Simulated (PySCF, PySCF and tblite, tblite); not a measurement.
# C₆H₆O₂: a path driven as rotation about a bond, and NMR exchange

Aim: the barrier and rate of rotation about a bond in C₆H₆O₂ (`C=CC1=C(OC=O)C1`), and what it does to NMR lines.

Programs: PySCF 2.14.0 with density-fitted response routines of our own, and tblite 0.8.0. All values are computed, except where a source is named. Atoms count from 0 throughout.

## 1. The molecule as given

14 atoms, charge 0, multiplicity 1; geometry from: force field or distance geometry start.

Bonds of the start (Å): C0–C1 1.33, C0–H8 1.09, C0–H9 1.09, C1–C2 1.45, C1–H10 1.08, C2–C3 1.33, C2–C7 1.43, C3–C7 1.43, C3–O4 1.38, C5–H11 1.10, C5–O6 1.22, C7–H12 1.07, C7–H13 1.08, O4–C5 1.35.

## 2. GFN2-xTB relaxation, start minimum

The job: settings as JSON, then the geometry in Å.

```
{"job": {"xc": "GFN2-xTB", "basis": "xTB", "kind": "relax"}, "charge": 0, "multiplicity": 1}
C     -2.647000     0.230400    -0.103200
C     -1.339600     0.434000    -0.190400
C     -0.395200    -0.652200    -0.040800
C      0.920300    -0.541100     0.102800
O      1.580600     0.665800     0.180200
C      2.371100     0.702600     1.279700
O      2.557700    -0.160600     2.120500
C      0.434700    -1.188500    -1.077000
H     -3.074600    -0.754800     0.071800
H     -3.350200     1.062800    -0.203200
H     -0.953100     1.429700    -0.354600
H      2.865700     1.684900     1.312700
H      0.507100    -0.644800    -1.997900
H      0.521600    -2.268500    -1.122600
```

Command:

```
$ OMP_NUM_THREADS=1 python ens_run.py task.json out
```

The driver reads the study from task.json and runs its stages one after another.

The log of the run:

```text
step      E/eV     max force
  0    -648.70778    4.166
  1    -648.98824    3.057
  2    -649.18646    1.345
  3    -649.29079    1.509
  4    -649.40354    1.641
  5    -649.51649    0.831
  6    -649.62833    0.870
  7    -649.71685    0.908
  8    -649.82045    0.798
  9    -649.89717    0.742
 10    -649.94912    0.609
 11    -649.98871    0.573
 12    -650.03198    0.510
 13    -650.07062    0.526
 14    -650.10320    0.508
 15    -650.13346    0.538
 16    -650.16958    0.527
 17    -650.21765    0.609
 18    -650.27483    0.623
 19    -650.32308    0.727
 20    -650.36678    0.696
 21    -650.40937    0.753
 22    -650.48007    0.722
 23    -650.51573    0.461
 24    -650.54550    0.485
 25    -650.56249    0.515
 26    -650.57243    0.959
 27    -650.58711    0.354
 28    -650.59392    0.247
 29    -650.60068    0.173
 30    -650.61062    0.278
 31    -650.61958    0.247
 32    -650.62610    0.156
 33    -650.62911    0.136
 34    -650.63110    0.126
 35    -650.63311    0.119
 36    -650.63600    0.156
 37    -650.63979    0.211
 38    -650.64356    0.193
 39    -650.64646    0.130
 40    -650.64855    0.119
 41    -650.65042    0.105
 42    -650.65190    0.109
 43    -650.65283    0.079
 44    -650.65336    0.048
 45    -650.65378    0.056
 46    -650.65423    0.067
 47    -650.65474    0.080
 48    -650.65527    0.068
 49    -650.65579    0.056
 50    -650.65635    0.069
 51    -650.65706    0.089
 52    -650.65799    0.096
 53    -650.65911    0.099
 54    -650.66037    0.102
 55    -650.66187    0.103
 56    -650.66378    0.123
 57    -650.66604    0.110
 58    -650.66831    0.113
 59    -650.67012    0.090
 60    -650.67131    0.081
 61    -650.67217    0.077
 62    -650.67265    0.140
 63    -650.67320    0.076
 64    -650.67353    0.051
 65    -650.67396    0.045
 66    -650.67434    0.058
 67    -650.67506    0.065
 68    -650.67582    0.069
 69    -650.67645    0.080
 70    -650.67708    0.078
 71    -650.67799    0.095
 72    -650.67921    0.116
 73    -650.68113    0.144
 74    -650.68305    0.139
 75    -650.68519    0.131
 76    -650.68825    0.152
 77    -650.69406    0.229
 78    -650.69815    0.366
 79    -650.69465    0.560
 80    -650.70505    0.194
 81    -650.70698    0.146
 82    -650.70964    0.297
 83    -650.71126    0.248
 84    -650.71475    0.118
 85    -650.71852    0.323
 86    -650.72271    0.201
 87    -650.72889    0.216
 88    -650.73519    0.302
 89    -650.70864    1.372
 90    -650.74004    0.279
 91    -650.74258    0.200
 92    -650.74627    0.176
 93    -650.74983    0.439
 94    -650.75260    0.170
 95    -650.75459    0.152
 96    -650.75893    0.169
 97    -650.76247    0.236
 98    -650.76593    0.163
 99    -650.76895    0.271
100    -650.76768    0.371
101    -650.77185    0.114
102    -650.77307    0.123
103    -650.77556    0.187
104    -650.77708    0.100
105    -650.77860    0.116
106    -650.78064    0.138
107    -650.78356    0.167
108    -650.78745    0.212
109    -650.79016    0.306
110    -650.79463    0.231
111    -650.79801    0.253
112    -650.80115    0.143
113    -650.80398    0.089
114    -650.80622    0.105
115    -650.80816    0.104
116    -650.81006    0.200
117    -650.81211    0.199
118    -650.81447    0.127
119    -650.81709    0.121
120    -650.81824    0.093
121    -650.81969    0.084
122    -650.82090    0.068
123    -650.82189    0.097
124    -650.82246    0.078
125    -650.82278    0.087
126    -650.82300    0.077
127    -650.82318    0.049
128    -650.82335    0.040
129    -650.82348    0.027
130    -650.82356    0.018
131    -650.82362    0.019
132    -650.82366    0.019
133    -650.82370    0.019
134    -650.82374    0.020
135    -650.82379    0.021
136    -650.82383    0.018
137    -650.82386    0.014
138    -650.82387    0.008
139    -650.82388    0.006
140    -650.82389    0.005
141    -650.82389    0.004
142    -650.82389    0.005
143    -650.82389    0.005
144    -650.82389    0.007
145    -650.82389    0.009
146    -650.82389    0.009
147    -650.82390    0.008
148    -650.82390    0.006
149    -650.82390    0.005
150    -650.82391    0.005
151    -650.82391    0.005
152    -650.82391    0.004
153    -650.82391    0.004
154    -650.82392    0.002
```

Relaxing gained 2.116 eV and moved the atoms by 0.87 Å on average (rms).

## 3. Relaxed scan, rotation

The job: settings as JSON, then the geometry in Å.

```
{"job": {"xc": "GFN2-xTB", "basis": "xTB", "coordinate": [["t", [6, 5, 4, 3], 0.5], ["t", [11, 5, 4, 3], 0.5]], "kind": "drive"}, "charge": 0, "multiplicity": 1}
C     -2.627640     0.133670    -0.231984
C     -1.416616     0.443347     0.229743
C     -0.232037    -0.192316    -0.218530
C      1.068155    -0.357380    -0.198500
O      2.301089    -0.061163     0.256097
C      2.426984     0.892464     1.187131
O      1.545221     1.530291     1.675555
C      0.348703    -1.245498    -1.149570
H     -2.762215    -0.628205    -0.981686
H     -3.512529     0.630557     0.124166
H     -1.274865     1.207917     0.982640
H      3.496934     0.990865     1.429628
H      0.408575    -1.047727    -2.214477
H      0.229564    -2.297294    -0.912380
```

The log of the run:

```text
point  coordinate     E/eV
  0    -75.600     -650.78987
  1    -61.100     -650.69996
  2    -46.300     -650.57025
  3    -31.200     -650.42876
  4    -15.800     -650.31167
  5     -0.100     -650.26024
  6     15.500     -650.28986
  7     30.900     -650.38056
  8     45.900     -650.48893
  9     60.700     -650.58364
 10     75.400     -650.64599
 11     90.000     -650.66730
```

The highest point is number 5, 12.2 kcal/mol above the first.

## 4. Nudged elastic band, leg 1

Changed since step 3:

```diff
@@ -1,2 +1,2 @@
-{"job": {"xc": "GFN2-xTB", "basis": "xTB", "coordinate": [["t", [6, 5, 4, 3], 0.5], ["t", [11, 5, 4, 3], 0.5]], "kind": "drive"}, "charge": 0, "multiplicity": 1}
+{"job": {"xc": "GFN2-xTB", "basis": "xTB", "kind": "neb"}, "charge": 0, "multiplicity": 1}
 C     -2.627640     0.133670    -0.231984
```

The log of the run:

```text
image   E - E0 / eV
  0       0.0000
  1       0.0522
  2       0.2745
  3       0.5638
  4       0.3662
  5       0.1973
  6       0.1555
```

The highest point is number 3, 13.0 kcal/mol above the first.

## 5. Saddle search, leg 1

The job: settings as JSON, then the geometry in Å.

```
{"job": {"xc": "GFN2-xTB", "basis": "xTB", "kind": "saddle"}, "charge": 0, "multiplicity": 1}
C     -2.618376     0.227948    -0.360342
C     -1.424842     0.491676     0.169736
C     -0.241694    -0.198938    -0.196509
C      1.044169    -0.429339    -0.108110
O      2.271467    -0.184948     0.379240
C      2.451504     0.846977     1.257241
O      2.419849     0.732273     2.434224
C      0.334774    -1.299340    -1.079706
H     -2.738509    -0.538611    -1.106872
H     -3.500961     0.766138    -0.064187
H     -1.307248     1.261450     0.923168
H      2.693722     1.789375     0.728726
H      0.459550    -1.124353    -2.143530
H      0.156593    -2.340307    -0.833079
```

The log of the run:

```text
step      E/eV     max force
  0    -650.26009   0.0065
  1    -650.26050   0.0687
  2    -650.26053   0.0124
  3    -650.26054   0.0151
  4    -650.26055   0.0010
lowest wavenumbers (cm-1): -271.2 68.6 81.0 102.0 179.1 246.3
```

Point group C1; 1 imaginary mode, 271i cm⁻¹, carried by H11, O6, C5, O4. Steps downhill from it reached both ends.

## 6. Shieldings, start: PBE0/pcSseg-1

The job: settings as JSON, then the geometry in Å.

```
{"job": {"kind": "nmr", "xc": "PBE0", "basis": "pcSseg-1", "pop": false}, "charge": 0, "multiplicity": 1}
C     -2.627640     0.133670    -0.231984
C     -1.416616     0.443347     0.229743
C     -0.232037    -0.192316    -0.218530
C      1.068155    -0.357380    -0.198500
O      2.301089    -0.061163     0.256097
C      2.426984     0.892464     1.187131
O      1.545221     1.530291     1.675555
C      0.348703    -1.245498    -1.149570
H     -2.762215    -0.628205    -0.981686
H     -3.512529     0.630557     0.124166
H     -1.274865     1.207917     0.982640
H      3.496934     0.990865     1.429628
H      0.408575    -1.047727    -2.214477
H      0.229564    -2.297294    -0.912380
```

The log of the run:

```text
coarse grid: 12408 points
cycle   1  E = -381.8839791168  dE =  1.632e+00  |g| = 8.688e-01  |ddm| = 3.632e+00
cycle   2  E = -381.4481243115  dE =  4.359e-01  |g| = 1.727e+00  |ddm| = 1.724e+00
cycle   3  E = -382.0206900214  dE = -5.726e-01  |g| = 2.816e-01  |ddm| = 1.311e+00
cycle   4  E = -382.0345103073  dE = -1.382e-02  |g| = 9.032e-02  |ddm| = 2.597e-01
cycle   5  E = -382.0357796047  dE = -1.269e-03  |g| = 2.648e-02  |ddm| = 6.607e-02
cycle   6  E = -382.0359184980  dE = -1.389e-04  |g| = 9.854e-03  |ddm| = 2.697e-02
cycle   7  E = -382.0359408048  dE = -2.231e-05  |g| = 3.108e-03  |ddm| = 1.259e-02
cycle   8  E = -382.0359427915  dE = -1.987e-06  |g| = 6.640e-04  |ddm| = 2.930e-03
final grid: 121896 points
cycle   9  E = -382.1047468819  dE = -1.928e-05  |g| = 1.264e-02  |ddm| = 3.228e-02
cycle  10  E = -382.1047082668  dE =  3.862e-05  |g| = 1.938e-02  |ddm| = 2.123e-02
cycle  11  E = -382.1047761602  dE = -6.789e-05  |g| = 2.238e-03  |ddm| = 1.283e-02
cycle  12  E = -382.1047771214  dE = -9.612e-07  |g| = 4.553e-04  |ddm| = 1.735e-03
cycle  13  E = -382.1047771545  dE = -3.309e-08  |g| = 1.499e-04  |ddm| = 3.953e-04
cycle  14  E = -382.1047771577  dE = -3.196e-09  |g| = 7.640e-05  |ddm| = 1.742e-04
cycle  15  E = -382.1047771590  dE = -1.349e-09  |g| = 1.673e-05  |ddm| = 8.467e-05
cycle  16  E = -382.1047771591  dE = -7.071e-11  |g| = 3.844e-06  |ddm| = 2.360e-05
converged SCF energy = -382.1047771591

GIAO shielding tensors (ppm)
atom      isotropic    diamagn.    paramagn.     s11        s22        s33       span
  0 C       57.894     254.806    -196.912    -51.958     58.932    166.707    218.665
  1 C       55.496     252.704    -197.208    -63.273     62.120    167.641    230.915
  2 C       90.805     263.200    -172.395     -8.619    123.224    157.809    166.428
  3 C       52.791     258.623    -205.831    -64.896    110.725    112.544    177.440
  4 O       89.842     399.221    -309.379   -109.334    139.442    239.417    348.751
  5 C       25.085     243.734    -218.649    -81.177     73.012     83.420    164.597
  6 O     -126.426     403.217    -529.643   -420.260   -252.409    293.393    713.653
  7 C      170.516     252.624     -82.108    137.797    149.512    224.238     86.442
  8 H       25.920      31.270      -5.350     22.607     24.813     30.341      7.734
  9 H       25.842      28.891      -3.049     23.593     25.106     28.826      5.233
 10 H       24.519      31.856      -7.337     21.500     23.389     28.668      7.168
 11 H       23.515      25.082      -1.567     18.865     23.418     28.262      9.398
 12 H       29.908      31.720      -1.812     24.970     26.785     37.969     12.999
 13 H       29.909      31.723      -1.814     24.973     26.783     37.970     12.997
```

Run time: 14 s. Hardware: 1 thread of Arm Neoverse V2, shared host; peak memory 0.75 GiB.

This run: HOMO -6.49 eV, LUMO -1.30 eV; dipole 1.08 D.

[end of part 1 of 2]
